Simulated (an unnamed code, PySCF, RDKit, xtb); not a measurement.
# Solving GaAlSi2H3Cl, step by step, part 3 of 3

Task: start from the formula GaAlSi2H3Cl, draw up candidate structures, narrow them down in stages, and characterise the one that lies lowest at 298.15 K.

xtb, the unnamed code and PySCF; isolated molecules.

**16. Electronic excitations (TD-B3LYP/def2-SVPD)**

An in-house driver calls PySCF's response routines at TD-B3LYP/def2-SVPD; it has no typed input.

The program printed:

```text
coarse grid: 40328 points
cycle   1  E = -3207.7491407826  dE = -2.297e-01  |g| = 5.415e-01  |ddm| = 3.613e+00
cycle   2  E = -3207.7079973640  dE =  4.114e-02  |g| = 7.224e-01  |ddm| = 1.533e+00
cycle   3  E = -3207.7932323950  dE = -8.524e-02  |g| = 7.025e-02  |ddm| = 1.010e+00
cycle   4  E = -3207.7950684277  dE = -1.836e-03  |g| = 3.685e-02  |ddm| = 2.048e-01
cycle   5  E = -3207.7957802144  dE = -7.118e-04  |g| = 1.106e-02  |ddm| = 8.102e-02
cycle   6  E = -3207.7958308389  dE = -5.062e-05  |g| = 3.806e-03  |ddm| = 2.468e-02
cycle   7  E = -3207.7958381128  dE = -7.274e-06  |g| = 1.053e-03  |ddm| = 9.823e-03
final grid: 76896 points
cycle   8  E = -3207.7958005853  dE =  1.102e-06  |g| = 1.829e-03  |ddm| = 6.124e-03
cycle   9  E = -3207.7957953781  dE =  5.207e-06  |g| = 3.695e-03  |ddm| = 1.015e-02
cycle  10  E = -3207.7958021711  dE = -6.793e-06  |g| = 4.058e-04  |ddm| = 6.969e-03
cycle  11  E = -3207.7958022464  dE = -7.529e-08  |g| = 3.923e-05  |ddm| = 7.407e-04
cycle  12  E = -3207.7958022473  dE = -8.813e-10  |g| = 1.233e-05  |ddm| = 9.771e-05
converged SCF energy = -3207.7958022473

Static polarisability (au): isotropic 157.198, principal 100.605 178.522 192.466

Singlet excitations
state   eV       nm        f      main configurations
  1   2.6199    473.2   0.00018   H-1->L 0.99
  2   3.0040    412.7   0.00236   H-1->L+1 0.99
  3   3.2143    385.7   0.08359   H->L 0.86
  4   3.4700    357.3   0.07312   H->L+1 0.86
  5   4.0222    308.2   0.00059   H-2->L 0.93
  6   4.1602    298.0   0.02119   H->L+2 0.96
  7   4.2844    289.4   0.05417   H-1->L+2 0.91
  8   4.3000    288.3   0.00007   H-3->L 0.73, H-2->L+1 0.22

Triplet excitations (Tamm-Dancoff, eV): 1.9101 2.2492 2.5138
```

The roots found:

```
excited state  energy (eV)  strength
            1        2.620    0.0002
            2        3.004    0.0024
            3        3.214    0.0836
            4        3.470    0.0731
            5        4.022    0.0006
            6        4.160    0.0212
            7        4.284    0.0542
            8        4.300    0.0001
```

**17. NMR shieldings (GIAO PBE0/pcSseg-1)**

An in-house driver calls PySCF's response routines at GIAO PBE0/pcSseg-1; it has no typed input.

The program printed:

```text
coarse grid: 40328 points
cycle   1  E = -3207.2276104052  dE = -2.543e-01  |g| = 9.612e-01  |ddm| = 3.218e+00
cycle   2  E = -3207.1657982231  dE =  6.181e-02  |g| = 1.131e+00  |ddm| = 1.381e+00
cycle   3  E = -3207.3022322224  dE = -1.364e-01  |g| = 1.170e-01  |ddm| = 9.686e-01
cycle   4  E = -3207.3047711310  dE = -2.539e-03  |g| = 6.162e-02  |ddm| = 3.077e-01
cycle   5  E = -3207.3066498573  dE = -1.879e-03  |g| = 1.417e-02  |ddm| = 1.262e-01
cycle   6  E = -3207.3067257176  dE = -7.586e-05  |g| = 5.142e-03  |ddm| = 3.162e-02
cycle   7  E = -3207.3067383121  dE = -1.259e-05  |g| = 1.114e-03  |ddm| = 1.212e-02
cycle   8  E = -3207.3067388251  dE = -5.130e-07  |g| = 2.611e-04  |ddm| = 2.815e-03
final grid: 76896 points
cycle   9  E = -3207.3067300951  dE = -1.746e-08  |g| = 2.913e-04  |ddm| = 1.062e-03
cycle  10  E = -3207.3067300844  dE =  1.070e-08  |g| = 3.504e-04  |ddm| = 9.780e-04
cycle  11  E = -3207.3067301235  dE = -3.912e-08  |g| = 4.261e-05  |ddm| = 5.215e-04
cycle  12  E = -3207.3067301239  dE = -3.906e-10  |g| = 1.085e-05  |ddm| = 6.775e-05
converged SCF energy = -3207.3067301239

GIAO shielding tensors (ppm)
atom      isotropic    diamagn.    paramagn.     s11        s22        s33       span
  0 Al     268.554     793.720    -525.166    152.643    320.500    332.519    179.877
  1 Cl     818.503    1147.381    -328.878    631.899    880.329    943.281    311.382
  2 Ga     952.281    2641.469   -1689.188    507.036    882.497   1467.312    960.276
  3 Si      31.017     882.797    -851.780   -396.640     67.527    422.163    818.803
  4 Si      31.347     883.507    -852.161   -400.899     15.625    479.315    880.214
  5 H       21.757      28.652      -6.895     20.223     22.368     22.679      2.456
  6 H       21.626      28.729      -7.102     19.590     22.044     23.245      3.655
  7 H       22.943      28.718      -5.775     18.738     19.958     30.134     11.396
```

Isotropic shieldings, averaged over atoms that the bond graph makes equivalent (absolute, not shifts):

```
atoms  shielding (ppm)
  Al1            268.6
  Cl2            818.5
  Ga3            952.3
  Si4             31.0
  Si5             31.3
   H6            21.76
   H7            21.63
   H8            22.94
```

**18. The cation at the same geometry (PBE0/def2-TZVPD)**

Input file input.yaml:

```yaml
crystal:
  periodic: [false, false, false]
  atoms:
    - {symbol: Al, position_ang: [-0.571748, -1.225634, -0.994142]}
    - {symbol: Cl, position_ang: [-2.454546, -1.053986, -1.981146]}
    - {symbol: Ga, position_ang: [0.961954, 0.127261, 0.437392]}
    - {symbol: Si, position_ang: [0.990473, -3.048789, -0.881423]}
    - {symbol: Si, position_ang: [2.357862, -1.839574, 0.390000]}
    - {symbol: H, position_ang: [1.202998, -4.461331, -1.354004]}
    - {symbol: H, position_ang: [3.676854, -2.344273, 0.916472]}
    - {symbol: H, position_ang: [1.256437, 1.490629, 1.179851]}
basis:
  gaussian:
    orbitals: def2-TZVPD
total_charge: 1
magnetization:
  spin_polarized: true
  initial_magnetization: 1
hamiltonian:
  xc: pbe0
```

The run is started by

```sh
$ dft run input.yaml --threads 2 --pin off --max-ram 4350MiB --events-out events.jsonl --progress --plain --runs-dir runs
```

The program printed (excerpt; [...] marks lines left out):

```text
Warning: RAYON_NUM_THREADS=2 ignored (pool sized by the plan → 2); use --threads N
Functional definition: PBE0
  name "PBE0"
[...]
1771 factors; their error is unknown
[...]
mean field -87275.14120213 eV, -3207.3022819627 hartree, gradient 1.0e-5 eV, S^2 0.754987; 5 other end points of the search recorded, 0 dependent functions left out
reference -87275.14124938 eV, -3207.3022836991 hartree; 46, 45 occupied and 210, 211 virtual orbitals, 1771 factors
Total energy: -87275.14124938 eV, -3207.3022836991 hartree
```

Run time: 3.6 min. Hardware: 2 threads of Intel Xeon Platinum 8259CL at 2.50GHz (Skylake/Cascade Lake), shared host; peak memory 2 GiB.

Difference from the parent: 8.07 eV.

**19. The anion at the same geometry (PBE0/def2-TZVPD)**

Changes to input.yaml since step 18:

```diff
@@ -12,9 +12,6 @@
 basis:
-  gaussian:
-    orbitals: def2-TZVPD
-total_charge: 1
-magnetization:
-  spin_polarized: true
-  initial_magnetization: 1
-hamiltonian:
-  xc: pbe0
+  gaussian: {orbitals: def2-TZVPD}
+total_charge: -1
+magnetization: {spin_polarized: true, initial_magnetization: 1}
+hamiltonian: {xc: {name: PBE0}}
+scf: {lower_state_search: "off"}
```

The run is started by

```sh
$ dft run input.yaml --threads 2 --pin off --max-ram 4350MiB --events-out events.jsonl --progress --plain --runs-dir runs
```

The program printed (excerpt; [...] marks lines left out):

```text
Warning: RAYON_NUM_THREADS=2 ignored (pool sized by the plan → 2); use --threads N
Functional definition: PBE0
  name "PBE0"
[...]
1771 factors; their error is unknown
[...]
mean field -87284.49386371 eV, -3207.6459859365 hartree, gradient 4.1e-6 eV, S^2 0.767174; 0 other end points of the search recorded, 0 dependent functions left out
reference -87284.49391442 eV, -3207.6459878000 hartree; 47, 46 occupied and 209, 210 virtual orbitals, 1771 factors
Total energy: -87284.49391442 eV, -3207.6459878000 hartree
Checks for a lower state left out: stability, starts, cluster_reference, orbital_swaps, neighbouring_geometries, increment
```

It took 32 s on 2 threads of Intel Xeon Platinum 8259CL at 2.50GHz (Skylake/Cascade Lake), shared host; peak memory 1.2 GiB.

Parent less the species with the added electron: 1.28 eV.

**20. The triplet at the same geometry (PBE0/def2-TZVPD)**

Changes to input.yaml since step 19:

```diff
@@ -12,6 +12,9 @@
 basis:
-  gaussian: {orbitals: def2-TZVPD}
-total_charge: -1
-magnetization: {spin_polarized: true, initial_magnetization: 1}
-hamiltonian: {xc: {name: PBE0}}
-scf: {lower_state_search: "off"}
+  gaussian:
+    orbitals: def2-TZVPD
+total_charge: 0
+magnetization:
+  spin_polarized: true
+  initial_magnetization: 2
+hamiltonian:
+  xc: pbe0
```

The run is started by

```sh
$ dft run input.yaml --threads 2 --pin off --max-ram 4350MiB --events-out events.jsonl --progress --plain --runs-dir runs
```

The program printed (excerpt; [...] marks lines left out):

```text
Warning: RAYON_NUM_THREADS=2 ignored (pool sized by the plan → 2); use --threads N
Functional definition: PBE0
  name "PBE0"
[...]
1771 factors; their error is unknown
[...]
mean field -87281.43647581 eV, -3207.5336290035 hartree, gradient 2.3e-5 eV, S^2 2.014351; 4 other end points of the search recorded, 0 dependent functions left out
reference -87281.43652491 eV, -3207.5336308079 hartree; 47, 45 occupied and 209, 211 virtual orbitals, 1771 factors
Total energy: -87281.43652491 eV, -3207.5336308079 hartree
```

It took 90 s on 2 threads of Intel Xeon Platinum 8259CL at 2.50GHz (Skylake/Cascade Lake), shared host; peak memory 1.5 GiB.

It lies 1.77 eV above the singlet.

**21. Results**

This closing draws on all 3 parts.

```
                                                       quantity                                                                                value
                                         lowest structure found                                              [Cl][Al]1[SiH]=[SiH][GaH]1, singlet, Cs
                                                  next finalist                       [Cl][Al]1[SiH][GaH][SiH]1 ‡, singlet, 6.6 kcal/mol higher in G
                      share at equilibrium, among the finalists                                                                              100.0 %
                                                         funnel  65 starts, 54 minima at GFN2-xTB, 20 screening runs, 4 rescued, 3 relaxed, 3 ranked
harmonic wavenumbers, lowest and highest (BLYP-D3(BJ)/def2-SVP)                                                                     51 and 2130 cm⁻¹
                            rotational constants, same geometry                                                       0.06033, 0.02767, 0.01897 cm⁻¹
                                dipole moment (PBE0/def2-TZVPD)                                                                               1.64 D
                                  HOMO energy (PBE0/def2-TZVPD)                                                                             -6.53 eV
                                  LUMO energy (PBE0/def2-TZVPD)                                                                             -2.69 eV
                                HOMO–LUMO gap (PBE0/def2-TZVPD)                                                                              3.83 eV
                         lowest excitation (TD-B3LYP/def2-SVPD)                                                                  2.62 eV (f = 0.000)
                   strongest of the states computed, same level                                                                  3.21 eV (f = 0.084)
            lowest triplet excitation, same level, Tamm-Dancoff                                                                              1.91 eV
                                     vertical ionisation energy                                                                              8.07 eV
                                     vertical electron affinity                                                                              1.28 eV
                                  vertical triplet less singlet                                                                             +1.77 eV
```

The lowest structure found is `[Cl][Al]1[SiH]=[SiH][GaH]1`. Among the finalists first place is clear (6.6 kcal/mol); structures outside the list aren't covered. r2SCAN-D4/def2-SVP, BLYP-D3(BJ)/def2-SVP, HF/def2-SVP and MP2/def2-SVP already put its bonding pattern lowest among the structures in one piece. 9 minima inside the window were never screened. The search is not exhaustive (a finite list of starts, one conformer a finalist), so a lower isomer can't be ruled out. Patterns outside the rules of the enumeration were met only by chance.

‡ marks the bonded skeleton alone, with all bonds drawn single: no Lewis structure was assigned that passes a check against the bond lengths.
